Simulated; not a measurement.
# C2H5I: levels of theory, part 2 of 2

Aim: for C2H5I, compare levels of theory; the runs are relaxing the atoms, harmonic vibrations and single point.

DFT B3LYP+D3(BJ), Gaussian basis def2-TZVP, and further levels as typed in the inputs. Earlier steps stand in the parts before.

## 13. Single point: MP2 on Hartree-Fock, Gaussian basis cc-pVTZ-PP-on-I, cc-pVTZ

It takes the final geometry of step 2.

The input, input.yaml:

```yaml
crystal:
  periodic: [false, false, false]
  atoms:
    - { symbol: C, position_ang: [-0.77883549, 0.27246619, 0.0850102] }
    - { symbol: C, position_ang: [0.53975164, -0.4298999, -0.14647803] }
    - { symbol: I, position_ang: [2.2407379, 0.83890601, 0.34487432] }
    - { symbol: H, position_ang: [-0.89809533, 0.56377383, 1.12830328] }
    - { symbol: H, position_ang: [-1.59869279, -0.40436204, -0.17552708] }
    - { symbol: H, position_ang: [-0.86834973, 1.16663558, -0.53142457] }
    - { symbol: H, position_ang: [0.66680714, -1.30654307, 0.48122702] }
    - { symbol: H, position_ang: [0.69668666, -0.70096659, -1.18597514] }
basis:
  gaussian: { orbitals: cc-pVTZ-PP-on-I_cc-pVTZ.json }
hamiltonian:
  xc: hf
correlation:
  method: mp2
```

Launch:

```bash
$ dft run input.yaml --threads 4 --pin off --max-ram 16384MiB --backend cpu --events-out ev --progress --plain --runs-dir out
```

The program printed:

```text
Warning: RAYON_NUM_THREADS=4 ignored (pool sized by the plan → 4); use --threads N
Engine: dft, x86_64-unknown-linux-gnu
Functional definition: HF
  exchange = exact_x
  correlation = 0
1032 factors; integrals over basis functions are off by at most 9.4e-4 eV
mean field evaluation 1: about -10157.4982 eV, gradient 2.3e1 eV
mean field evaluation 2: about -10157.5826 eV, gradient 2.3e1 eV
mean field evaluation 4: about -10159.0667 eV, gradient 2.7e0 eV
mean field evaluation 8: about -10159.0913 eV, gradient 1.7e-1 eV
mean field -10159.09145649 eV, -373.3397249466 hartree, gradient 1.2e-6 eV, S^2 0.000000; 0 other end points of the search recorded, 0 dependent functions left out
6 core orbitals not correlated: weight in the atoms' cores, before any rotation towards them, 1.000 or more for the frozen orbitals, at most 0.000 for the correlated occupied ones
reference -10159.09145649 eV, -373.3397249466 hartree; 15, 15 occupied and 148, 148 virtual orbitals, 1032 factors
second order -15.37146516 eV of doubles, -0.00000000 eV of singles
Total energy: -10174.46292165 eV, -373.9046158720 hartree
```

Run time: 1.8 s. Hardware: 4 threads of Intel Xeon Platinum 8259CL at 2.50GHz (Skylake/Cascade Lake), shared host; peak memory 0.32 GiB.

## 14. Single point: CCSD(T) on Hartree-Fock, Gaussian basis cc-pVTZ-PP-on-I, cc-pVTZ

It takes the final geometry of step 2.

input.yaml: that of step 13 with these lines changed.

```diff
@@ -16,2 +16,2 @@
 correlation:
-  method: mp2
+  method: ccsd_t
```

Launch:

```bash
$ dft run input.yaml --threads 4 --pin off --max-ram 16384MiB --backend cpu --events-out ev --progress --plain --runs-dir out
```

The program printed (excerpt; [...] marks lines left out):

```text
Warning: RAYON_NUM_THREADS=4 ignored (pool sized by the plan → 4); use --threads N
[...]
[... 1 set-up line as earlier in the session ...]
[...]
1032 factors; integrals over basis functions are off by at most 9.4e-4 eV
[...]
mean field -10159.09145649 eV, -373.3397249466 hartree, gradient 1.2e-6 eV, S^2 0.000000; 0 other end points of the search recorded, 0 dependent functions left out
6 core orbitals not correlated: weight in the atoms' cores, before any rotation towards them, 1.000 or more for the frozen orbitals, at most 0.000 for the correlated occupied ones
reference -10159.09145649 eV, -373.3397249466 hartree; 15, 15 occupied and 148, 148 virtual orbitals, 1032 factors
second order -15.37146516 eV of doubles, -0.00000000 eV of singles
cycle   1  -15.81673491 eV  change   -4.5e-1 eV  update   8.1e-2
[...]
cycle   8  -16.25531930 eV  change   -1.8e-5 eV  update   2.9e-5
[...]
perturbative correction -0.62914804 eV, -0.0231207639 hartree
Total energy: -10175.97592383 eV, -373.9602176765 hartree
```

It took 11 s on 4 threads of Intel Xeon Platinum 8259CL at 2.50GHz (Skylake/Cascade Lake), shared host; peak memory 1.1 GiB.

## 15. Single point: CCSD(T) on Hartree-Fock, Gaussian basis cc-pVQZ-PP-on-I, cc-pVQZ

It takes the final geometry of step 2.

input.yaml: that of step 14 with these lines changed.

```diff
@@ -12,3 +12,3 @@
 basis:
-  gaussian: { orbitals: cc-pVTZ-PP-on-I_cc-pVTZ.json }
+  gaussian: { orbitals: cc-pVQZ-PP-on-I_cc-pVQZ.json }
 hamiltonian:
```

Launch:

```bash
$ dft run input.yaml --threads 4 --pin off --max-ram 16384MiB --backend cpu --events-out ev --progress --plain --runs-dir out
```

The program printed (excerpt; [...] marks lines left out):

```text
Warning: RAYON_NUM_THREADS=4 ignored (pool sized by the plan → 4); use --threads N
[...]
[... 1 set-up line as earlier in the session ...]
[...]
1870 factors; integrals over basis functions are off by at most 1.2e-3 eV
[...]
mean field -10159.25614728 eV, -373.3457772213 hartree, gradient 2.5e-6 eV, S^2 0.000000; 0 other end points of the search recorded, 0 dependent functions left out
6 core orbitals not correlated: weight in the atoms' cores, before any rotation towards them, 1.000 or more for the frozen orbitals, at most 0.000 for the correlated occupied ones
reference -10159.25614728 eV, -373.3457772213 hartree; 15, 15 occupied and 306, 306 virtual orbitals, 1870 factors
second order -18.20247466 eV of doubles, -0.00000000 eV of singles
cycle   1  -18.32520837 eV  change   -1.2e-1 eV  update   8.4e-2
[...]
cycle   8  -18.81658701 eV  change   -1.2e-5 eV  update   3.4e-5
[...]
perturbative correction -0.75813423 eV, -0.0278609191 hartree
Total energy: -10178.83086851 eV, -374.0651349586 hartree
```

Wall time 1.8 min (4 threads of Intel Xeon Platinum 8259CL at 2.50GHz (Skylake/Cascade Lake), shared host); peak memory 8.3 GiB.

## 16. Summary of results

This closing draws on all 2 parts.

```
step                                                             level  energy above the lowest (eV)  charge  2S+1 typed  ⟨S²⟩  dipole (D)     time
   2                            B3LYP+D3(BJ), Gaussian basis def2-TZVP                         0.000       0           1  0.00        2.06     26 s
   3                            B3LYP+D3(BJ), Gaussian basis def2-TZVP                         0.000       0           1  0.00        2.06     50 s
   4                            Hartree-Fock, Gaussian basis def2-TZVP                           n/a       0           1  0.00         n/a   0.94 s
   5                                     LDA, Gaussian basis def2-TZVP                           n/a       0           1  0.00         n/a   0.79 s
   6                                     PBE, Gaussian basis def2-TZVP                           n/a       0           1  0.00         n/a    1.3 s
   7                                  r2SCAN, Gaussian basis def2-TZVP                           n/a       0           1  0.00         n/a    1.6 s
   8                                   B3LYP, Gaussian basis def2-TZVP                           n/a       0           1  0.00         n/a    1.2 s
   9                            B3LYP+D3(BJ), Gaussian basis def2-TZVP                         0.000       0           1  0.00         n/a    1.3 s
  10                                    PBE0, Gaussian basis def2-TZVP                           n/a       0           1  0.00         n/a    1.3 s
  11                                 wB97X-V, Gaussian basis def2-TZVP                           n/a       0           1  0.00         n/a    3.4 s
  12                                    B3LYP, Gaussian basis def2-SVP                           n/a       0           1  0.00         n/a      1 s
  13      MP2 on Hartree-Fock, Gaussian basis cc-pVTZ-PP-on-I, cc-pVTZ                           n/a       0           1  0.00         n/a    1.8 s
  14  CCSD(T) on Hartree-Fock, Gaussian basis cc-pVTZ-PP-on-I, cc-pVTZ                           n/a       0           1  0.00         n/a     11 s
  15  CCSD(T) on Hartree-Fock, Gaussian basis cc-pVQZ-PP-on-I, cc-pVQZ                           n/a       0           1  0.00         n/a  1.8 min
```

Energies compare only among runs of one formula, size, charge, level and basis; each such set counts from its lowest member.

```
                     quantity             value
harmonic frequencies (step 3)  256 to 3166 cm⁻¹
   zero-point energy (step 3)          1.778 eV
```

In words: In step 3 all modes are real: a minimum.
